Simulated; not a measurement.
# Hf2Te3F2: a trial structure relaxed, part 4 of 4

Aim: relax a trial structure of Hf2Te3F2 and see where it ends.

DFT PBE, scalar-relativistic, plane waves, PAW. The steps go on from the part before.

## Step 5: Relaxing again on a mesh for the new cell

input.yaml reads:

```yaml
crystal:
  lattice:
    - [5.6951434497, 0.0, 0.0]
    - [0.0, 5.6951434497, 0.0]
    - [0.0, 0.0, 5.7553575825]
  atoms:
    - { symbol: Hf, position: [0.0, 0.0, 0.0] }
    - { symbol: Hf, position: [0.5, 0.5, 0.5] }
    - { symbol: Te, position: [0.5, 0.0, 0.0] }
    - { symbol: Te, position: [0.0, 0.5, 0.0] }
    - { symbol: Te, position: [0.5, 0.5, 0.0] }
    - { symbol: F, position: [0.5, 0.0, 0.5] }
    - { symbol: F, position: [0.0, 0.5, 0.5] }
basis:
  ecutwfc: 420
kpoints:
  mp_grid: { grid: [8, 8, 8] }
hamiltonian:
  xc: pbe
scf:
  occupations: { method: gaussian, width: 0.1 }
output:
  forces: true
  stress: true
  eigenvalues: true
  write_density: true
  write_potential: true
  elf: true
  volumetric_format: npy
relax:
  adjacent_minimum: "off"
  f_tol: 0.01
  max_steps: 80
  cell: { stress_tol: 0.05 }
```

On the command line:

```console
dft run input.yaml --threads 1 --pin off --max-ram 2560MiB --backend cpu --events-out ev --progress --plain --runs-dir out
```

Output, shortened:

```text
Warning: RAYON_NUM_THREADS=1 ignored (pool sized by the plan → 1); use --threads N
[...]
Pseudopotentials: kind: paw
Pseudopotential: Hf, paw, valence charge 26, recommended cutoff 420 eV (normal), Hf.paw
Pseudopotential: Te, paw, valence charge 16, recommended cutoff 420 eV (normal), Te.paw
Pseudopotential: F, paw, valence charge 7, recommended cutoff 420 eV (normal), F.paw
Functional definition: PBE
[...]
Crystal: 7 atoms, lattice volume = 186.673 Å³
[...]
    - [5.6951434497, 0.0, 0.0]
    - [0.0, 5.6951434497, 0.0]
    - [0.0, 0.0, 5.7553575825]
  atoms:
    - { symbol: Hf, position: [0.0, 0.0, 0.0] }
    - { symbol: Hf, position: [0.49999999999999994, 0.49999999999999994, 0.5] }
    - { symbol: Te, position: [0.49999999999999994, 0.0, 0.0] }
    - { symbol: Te, position: [0.0, 0.49999999999999994, 0.0] }
    - { symbol: Te, position: [0.49999999999999994, 0.49999999999999994, 0.0] }
    - { symbol: F, position: [0.49999999999999994, 0.0, 0.5] }
    - { symbol: F, position: [0.0, 0.49999999999999994, 0.5] }
```

Run time: 2 min. Hardware: 1 thread of Intel Xeon at 2.60GHz (Ice Lake), shared host; peak memory 0.96 GiB.

Relaxation path:

| step | energy from step 1 (eV/cell) | largest force component (eV/Å) | pressure (GPa) | volume (Å³) |
| --- | --- | --- | --- | --- |
| 1 | 0.0000 | 0.0000 | 0.01 | 186.67 |
| 2 | 0.0000 | 0.0000 | 0.01 | 186.67 |

Step 1 is the start. Step 2 repeats the geometry before it on a plane-wave basis chosen anew for that cell, so its energy need not be comparable with the rows above.

|  | before | after | change |
| --- | --- | --- | --- |
| a (Å) | 5.695 | 5.695 | 0.0 % |
| b (Å) | 5.695 | 5.695 | 0.0 % |
| c (Å) | 5.755 | 5.755 | 0.0 % |
| volume (Å³/atom) | 26.67 | 26.67 | 0.0 % |
| shortest distance (Å) | 2.848 | 2.848 | 0.0 % |
| space group (0.01 Å) | P4/mmm | P4/mmm | same |

Forces and stress were held to the start's 16 operations: a distortion of lower symmetry was not tested.

Density in a lattice plane of the grid's cell (edges 5.70 and 5.76 Å, at 0.500 of the third edge), which holds Hf and Te and F.

Ten even steps from '0' (0.06 e/Å³) to '9' (31.22 e/Å³):
```
331000000013331000000013
110000000001110000000001
000000000000000000000000
000000000000000000000000
000000000000000000000000
000000000000000000000000
000000000000000000000000
000000000012221000000000
210000000025752000000001
421000000137973100000012
210000000025752000000001
000000000012221000000000
000000000000000000000000
000000000000000000000000
000000000000000000000000
000000000000000000000000
000000000000000000000000
110000000001110000000001
331000000013331000000013
542000000024542000000024
```
Columns run along the first of these edges and rows up along the second, over one cell in 24 and 20 even steps from the bottom left corner. Atoms in the plane (fractional): Hf at (0.50, 0.50), Te at (0.00, 0.00), Te at (0.50, 0.00), F at (0.00, 0.50).

ELF in the same plane.

Ten even steps from ' ' (0.01) to '@' (0.84):
```
    ::==++++++++++==::      ::==++++++++++==::  
::--==++++++==++**++==--::--==++**++==++++++==--
++++****++==--++******************++--==++****++
******++==::::==**##%%%%%%%%%%##**==::::==++****
::::::::......--==++++++++++++++==--......::::::
......      ....::::::::::::::::::....      ....
**++==::..    ....::--======--::....    ..::==++
@@@@%%**--..    ::++##%%%%%%##++::    ..--**%%@@
%%@@@@%%++::    --##@@@@@@@@@@##--    ::++%%@@@@
**##@@%%**::    --%%@@@@@@@@@@%%--    ::**%%@@##
%%@@@@%%++::    --##@@@@@@@@@@##--    ::++%%@@@@
@@@@%%**--..    ::++##%%%%%%##++::    ..--**%%@@
**++==::..    ....::--======--::....    ..::==++
......      ....::::::::::::::::::....      ....
::::::::......--==++++++++++++++==--......::::::
******++==::::==**##%%%%%%%%%%##**==::::==++****
++++****++==--++******************++--==++****++
::--==++++++==++**++==--::--==++**++==++++++==--
    ::==++++++++++==::      ::==++++++++++==::  
::  ..--++++++++++--..  ..  ..--++++++++++--..  
```
Columns run along the first of these edges and rows up along the second, over one cell in 24 and 20 even steps from the bottom left corner. Atoms in the plane (fractional): Hf at (0.50, 0.50), Te at (0.00, 0.00), Te at (0.50, 0.00), F at (0.00, 0.50).

Both are smooth fields of the valence electrons: close to the nuclei they are not physical.

Maxima of ELF outside the ion cores: 0.82 in the shell around F, 0.6 Å from F; 0.75 beside Te, off the lines to its neighbours, 1.3 Å from Te; 0.70 on the Te–Hf line, 1.2 Å from Te.

## Step 6: Changing settings: hubbard.sites [{species: Hf, l: d, u_eff: 3.0}], hubbard.double_counting fll

input.yaml, as its differences from that of step 5:

```diff
@@ -19,2 +19,3 @@
   xc: pbe
+  hubbard: { sites: [{ species: Hf, l: d, u_eff: 3.0 }], double_counting: fll }
 scf:
@@ -23,12 +24,3 @@
   forces: true
+  eigenvalues: true
   stress: true
-  eigenvalues: true
-  write_density: true
-  write_potential: true
-  elf: true
-  volumetric_format: npy
-relax:
-  adjacent_minimum: "off"
-  f_tol: 0.01
-  max_steps: 80
-  cell: { stress_tol: 0.05 }
```

On the command line:

```console
dft run input.yaml --threads 1 --pin off --max-ram 2560MiB --backend cpu --events-out ev --progress --plain --runs-dir out
```

Output, shortened:

```text
Warning: RAYON_NUM_THREADS=1 ignored (pool sized by the plan → 1); use --threads N
Hf: projections on atomic orbitals take those of the free atom [Kr 4d10] 4f14 5s2 5p6 5d2 6s2, of charge +0.00 (hamiltonian.pseudopotentials.projection_atoms); the dataset's partial waves leave at most 4.9e-5 of an orbital's norm unspanned inside its sphere
[...]
  atom   4  Te     0.00000000     0.00000000     0.00000000
  atom   5  Te    -0.00000000    -0.00000000    -0.00000000
  atom   6  F      0.00000000    -0.00000000    -0.00000000
  atom   7  F      0.00000000     0.00000000     0.00000000
[...]
--- Stress (GPa, compression-positive) ---
        1.561369      -0.000000      -0.000000
       -0.000000       1.561369      -0.000000
       -0.000000      -0.000000       2.204207
  P = ⅓ Tr σ = 1.7756 GPa (17.756 kbar)
--- Band table (eV; the first three rows and the last of 75) ---
[...]
Occupation matrices written to <dir>
```

Wall time 2.1 min (1 thread of Intel Xeon at 2.60GHz (Ice Lake), shared host); peak memory 1.5 GiB.

| run | ending | energy change | pressure (GPa) | gap (eV) | force (eV/Å) | cycles | time |
| --- | --- | --- | --- | --- | --- | --- | --- |
| step 5 | converged | 0 | 0.0 | 0.00 | 0.00 | - | 2 min |
| variant | converged | +747.4 meV/atom (Hubbard term changed: no physical gain or loss) | 1.8 | 0.00 | 0.00 | 24 | 2.1 min |

Changing the Hubbard U and double counting of the Hubbard term moves the energy by +747.4 meV/atom, and the pressure goes from 0.0 to 1.8 GPa. The U term adds an energy of its own, so the shift says nothing about which run is better.

## Step 7: Results

What follows sums up all 4 parts. Changes of volume or cell count from the first structure of part 1.

| quantity | value |
| --- | --- |
| symmetry at the end (tolerance 0.05 Å) | space group P4/mmm (No. 123) |
| conventional cell | a = 5.695 Å, b = 5.695 Å, c = 5.755 Å, α = 90.00°, β = 90.00°, γ = 90.00° |
| volume | 26.67 Å³/atom |
| energy over the elements (uncorrected; H, N, O, F and Cl as molecules) | -0.18 eV/atom |
| gap on the mesh | none (metal) |

In words: The space group P4/mmm (No. 123) is kept, and the volume per atom grows by 15.7 % from the first guess. It lies below the elements, which doesn't yet make it stable: competing phases were not computed in this session. No finished test with a distortion of lower symmetry is shown, so the end may be a saddle point. Spin-orbit coupling is left out for Hf, Te.
